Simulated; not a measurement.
# wB97M-V/def2-SVP run of CH3BF2S (methylthiodifluoroborane)

Aim: the energy change on altering one bond length of CH3BF2S (methylthiodifluoroborane) at wB97M-V/def2-SVP, from 2 runs. 

The calculation is run with an electronic-structure code.

112 further runs of the same task are left out: 112 set aside as unsound or not needed. Runs told in other sessions of the task aren't counted.

## (1) The system as given

CH3BF2S has 8 atoms, charge 0, and is taken as a singlet. SMILES: `CSB(F)F`. Geometry: relaxed at PBE0-D4/def2-TZVP.

Bond lengths: C1–S2 1.812 Å, S2–B3 1.791 Å, B3–F4 1.320 Å, B3–F5 1.323 Å, C1–H6 1.088 Å, C1–H7 1.089 Å, C1–H8 1.088 Å. Angles: C1–S2–B3 101.2°, S2–B3–F4 119.6°, S2–B3–F5 122.5°, F4–B3–F5 117.9°, S2–C1–H6 110.8°, S2–C1–H7 106.5°, S2–C1–H8 110.8°, H6–C1–H7 109.3°, H6–C1–H8 110.0°, H7–C1–H8 109.3°.

## (2) The energy at wB97M-V/def2-SVP

input.yaml

```yaml
crystal:
  periodic: [false, false, false]
  atoms:
    - {symbol: C, position_ang: [-0.803300, 0.136900, 0.921900]}
    - {symbol: S, position_ang: [0.719300, -0.779600, 0.569900]}
    - {symbol: B, position_ang: [1.068100, -0.245300, -1.103500]}
    - {symbol: F, position_ang: [2.133800, -0.711800, -1.727700]}
    - {symbol: F, position_ang: [0.295400, 0.609600, -1.753200]}
    - {symbol: H, position_ang: [-0.637500, 1.209000, 0.840300]}
    - {symbol: H, position_ang: [-1.080700, -0.107300, 1.946100]}
    - {symbol: H, position_ang: [-1.603000, -0.168600, 0.250500]}
basis:
  gaussian:
    orbitals: def2-SVP
hamiltonian:
  xc: {name: wB97M-V}
output: {orbitals: {seedname: orbitals}}
accuracy: high
```

Launch:

```console
$ dft run input.yaml --threads 1 --pin off --max-ram 2610MiB --events-out events.jsonl --progress --plain --runs-dir runs
```

Log:

```text
Warning: RAYON_NUM_THREADS=1 ignored (pool sized by the plan → 1); use --threads N
Functional definition: wB97M-V
  name "wB97M-V"
  parameter omega = 0.3/bohr
  parameter cx = 0.15
  parameter cx01 = 1.007
  parameter cx10 = 0.259
  parameter css00 = 0.443
  parameter css04 = -1.437
  parameter css10 = -4.535
  parameter css20 = -3.390
  parameter css43 = 4.278
  parameter cos00 = 1.000
  parameter cos10 = 1.358
  parameter cos20 = 2.924
  parameter cos21 = -8.812
  parameter cos60 = -1.390
  parameter cos61 = 9.142
  parameter b = 6.0
  parameter c = 0.01
  gx(w, u) = 1 - cx + cx01*u + cx10*w
  gss(w, u) = css00 + css04*u^4 + css10*w + css20*w^2 + css43*w^4*u^3
  gos(w, u) = cos00 + cos10*w + (cos20 + cos21*u)*w^2 + (cos60 + cos61*u)*w^6
  exchange = spin_sum(e_x_unif_sr(omega)*gx(b97_w, b97_u_x)) + cx*exact_x_sr(omega) + exact_x_lr(omega)
  correlation = spin_sum(e_c_pw_mod_same_spin*gss(b97_w, b97_u_same))
      + integral(e_c_pw_mod_opposite_spin*gos(b97_w_opposite, b97_u_opposite)) + vv10(b, c)
2007 factors; integrals over basis functions are off by at most 7.5e-9 eV
351 factors; integrals over basis functions are off by at most 1.7e-9 eV
mean field evaluation 1: about -18020.8371 eV, gradient 3.8e1 eV
mean field evaluation 2: about -18021.4231 eV, gradient 3.7e1 eV
mean field evaluation 4: about -18023.5404 eV, gradient 1.1e0 eV
mean field evaluation 8: about -18023.6801 eV, gradient 5.4e-2 eV
mean field evaluation 16: about -18023.6801 eV, gradient 5.1e-5 eV
mean field -18023.68012226 eV, -662.3580276038 hartree, gradient 3.2e-8 eV, S^2 0.000000; 0 other end points of the search recorded, 0 dependent functions left out
reference -18023.68012628 eV, -662.3580277517 hartree; 24, 24 occupied and 65, 65 virtual orbitals, 2007 factors
Total energy: -18023.68012628 eV, -662.3580277517 hartree
```

Run time: 75 s. Hardware: 1 thread of Arm Neoverse V1, shared host; peak memory 0.57 GiB.

## (3) The distorted shape

job.yaml

```yaml
crystal:
  periodic: [false, false, false]
  atoms:
    - symbol: C
      position_ang: [-2.082164, 0.696711, 1.670954]
    - symbol: S
      position_ang: [-0.559564, -0.219789, 1.318954]
    - symbol: B
      position_ang: [-0.210764, 0.314511, -0.354446]
    - symbol: F
      position_ang: [2.133800, -0.711800, -1.727700]
    - symbol: F
      position_ang: [-0.983464, 1.169411, -1.004146]
    - symbol: H
      position_ang: [-1.916364, 1.768811, 1.589354]
    - symbol: H
      position_ang: [-2.359564, 0.452511, 2.695154]
    - symbol: H
      position_ang: [-2.881864, 0.391211, 0.999554]
basis:
  gaussian: {orbitals: def2-SVP}
hamiltonian: {xc: {name: wB97M-V}}
accuracy: high
output: {orbitals: {seedname: orbitals}}
```

Launch:

```console
$ dft run job.yaml --threads 1 --pin off --max-ram 2610MiB --events-out events.jsonl --progress --plain --runs-dir runs
```

Log, cut to the lines that bear on the results:

```text
Warning: RAYON_NUM_THREADS=1 ignored (pool sized by the plan → 1); use --threads N
Functional definition: wB97M-V
  name "wB97M-V"
[...]
  gx(w, u) = 1 - cx + cx01*u + cx10*w
  gss(w, u) = css00 + css04*u^4 + css10*w + css20*w^2 + css43*w^4*u^3
  gos(w, u) = cos00 + cos10*w + (cos20 + cos21*u)*w^2 + (cos60 + cos61*u)*w^6
[...]
      + integral(e_c_pw_mod_opposite_spin*gos(b97_w_opposite, b97_u_opposite)) + vv10(b, c)
1943 factors; integrals over basis functions are off by at most 5.9e-9 eV
372 factors; integrals over basis functions are off by at most 2.4e-9 eV
[...]
mean field -18016.49890259 eV, -662.0941226488 hartree, gradient 4.0e-8 eV, S^2 0.000000; 0 other end points of the search recorded, 0 dependent functions left out
reference -18016.49890657 eV, -662.0941227947 hartree; 24, 24 occupied and 65, 65 virtual orbitals, 1943 factors
Total energy: -18016.49890657 eV, -662.0941227947 hartree
```

Run time: 94 s. Hardware: 1 thread of Arm Neoverse V1, shared host; peak memory 0.56 GiB.

## (4) Outcome

At wB97M-V/def2-SVP:

| quantity | value |
| --- | --- |
| first shape: total energy | -662.35803 Eh |
| first shape: HOMO energy | -9.79 eV |
| first shape: LUMO energy | 2.66 eV |
| first shape: HOMO–LUMO gap | 12.45 eV |
| distorted shape: total energy | -662.09412 Eh |
| distorted shape: HOMO energy | -9.42 eV |
| distorted shape: LUMO energy | -2.14 eV |
| distorted shape: HOMO–LUMO gap | 7.27 eV |
| energy change with the B3–F4 bond stretched from 1.320 to 2.905 Å | 7.181 eV |

In words: With the B3–F4 bond stretched from 1.320 to 2.905 Å the energy rises by 7.18 eV (166 kcal/mol). The first shape isn't relaxed at this level, so the change isn't measured from a minimum. A restricted reference can't describe the breaking bond well at this length.
